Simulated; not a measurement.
# CH5GaN: rigid scan of one bond length

Aim: a rigid scan of one bond length, for CH5GaN, run from a script. SMILES: [CH3][Ga][NH2].

All numbers are computed with an electronic-structure code through its Python package. Level of theory: PBE0/def2-SVP.

### Step 1. The structure

Bond lengths: C1–Ga2 2.171 Å, Ga2–N3 1.905 Å, C1–H4 1.088 Å, C1–H5 1.088 Å, C1–H6 1.088 Å, N3–H7 1.016 Å, N3–H8 1.016 Å. Angles: C1–Ga2–N3 110.9°, Ga2–C1–H4 107.3°, Ga2–C1–H5 111.4°, Ga2–C1–H6 108.0°, H4–C1–H5 110.2°, H4–C1–H6 109.7°, H5–C1–H6 110.1°, Ga2–N3–H7 119.2°, Ga2–N3–H8 124.1°, H7–N3–H8 106.2°.

Input file ch5gan.xyz:

```xyz
8

C     0.48158    0.40685   -1.37416
Ga   -1.08047   -0.45801   -0.13837
N    -0.50477   -0.61559    1.67108
H     0.91527    1.23470   -0.81636
H     0.08646    0.75957   -2.32428
H     1.23761   -0.35706   -1.54476
H    -0.15921    0.20827    2.15450
H    -0.97647   -1.17874    2.37233
```

### Step 2. Script

ch5gan_scan.py

```python
"""Stretching a bond of CH5GaN, the rest held rigid."""

import warnings

import dft as az
import matplotlib.pyplot as plt
import numpy as np

warnings.simplefilter("ignore", az.DeckWarning)

ch5gan = az.Crystal.molecule_from_extxyz("ch5gan.xyz")

symbols = [site.symbol for site in ch5gan.cartesian_sites]
start = np.array([site.position_ang for site in ch5gan.cartesian_sites])
axis = (start[5] - start[0]) / np.linalg.norm(start[5] - start[0])
moving = [5]
lengths, energies = [0.958, 1.001, 1.045, 1.088, 1.132, 1.175, 1.219, 1.284], []
for length in lengths:
    xyz = start.copy()
    xyz[moving] += (length - np.linalg.norm(start[5] - start[0])) * axis
    point = az.Crystal.molecule()
    for symbol, place in zip(symbols, xyz):
        point = point.atom(symbol, place.tolist())
    setup = (
        point.calculation()
        .basis(gaussian="def2-SVP")
        .functional("PBE0")
        .spin("collinear", total=1)
    )
    summary = setup.run().report
    energies.append(summary["free_energy_ev"])
    print(f"r = {length:6.3f} A  E = {energies[-1]:.5f} eV  <S^2> = {abs(summary['mean_field']['state']['spin_squared']):.3f}")

# quartic fit about the minimum
fit = np.polynomial.Polynomial.fit(lengths, np.array(energies) - min(energies), 4).convert()
roots = [r.real for r in fit.deriv().roots() if abs(r.imag) < 1e-9 and fit.deriv(2)(r.real) > 0]
r_e = min(roots, key=lambda r: abs(r - lengths[int(np.argmin(energies))]))
print(f"minimum of the fit at {r_e:.4f} A, force constant {fit.deriv(2)(r_e):.2f} eV/A^2")
plt.figure(figsize=(4.5, 3))
plt.plot(lengths, np.array(energies) - min(energies), "o-")
plt.xlabel("bond length (A)")
plt.ylabel("E - E(min) (eV)")
plt.tight_layout()
plt.savefig("scan.png", dpi=100)
```

### Step 3. The run

On the command line:

```console
python ch5gan_scan.py
```

Log:

```text
r =  0.958 A  E = -54966.74033 eV  <S^2> = 0.755
r =  1.001 A  E = -54966.99328 eV  <S^2> = 0.755
r =  1.045 A  E = -54967.13840 eV  <S^2> = 0.755
r =  1.088 A  E = -54967.19273 eV  <S^2> = 0.755
r =  1.132 A  E = -54967.17830 eV  <S^2> = 0.755
r =  1.175 A  E = -54967.11095 eV  <S^2> = 0.755
r =  1.219 A  E = -54967.00006 eV  <S^2> = 0.755
r =  1.284 A  E = -54966.77952 eV  <S^2> = 0.755
minimum of the fit at 1.0994 A, force constant 34.27 eV/A^2
```

Run time: 16 s. Hardware: 1 thread of AMD EPYC 9R45 (Zen 5), shared host; peak memory 0.33 GiB.

### Step 4. What each run gave

The 8 runs, in the order started:

```
run  distance (Å)  energy from run 4 (eV)  <S²>  SCF cycles  CPU time (s)
  1          0.96                  0.4524  0.76          21           1.9
  2          1.00                  0.1994  0.76          21           1.9
  3          1.04                  0.0543  0.76          21           1.9
  4          1.09                  0.0000  0.76          21           1.9
  5          1.13                  0.0144  0.76          21           1.9
  6          1.18                  0.0818  0.76          21           1.9
  7          1.22                  0.1927  0.76          21             2
  8          1.28                  0.4132  0.76          21           1.9
```

### Step 5. Summary of results

```
                        quantity     value
bond length at the fit's minimum  1.0994 Å
                   runs compared         8
                 range of energy  0.452 eV
      lowest point, distance (Å)      1.09
```

**Reading.** The lowest point, at 1.09, lies inside the range. The ends stand 0.452 and 0.413 eV above it. The distance scanned is the script's pair 0, 5. The rest of the molecule is held rigid at a force-field or estimated start geometry, and the basis set is modest; single-reference methods fail as a bond breaks. The species is open-shell (spin multiplicity 2).
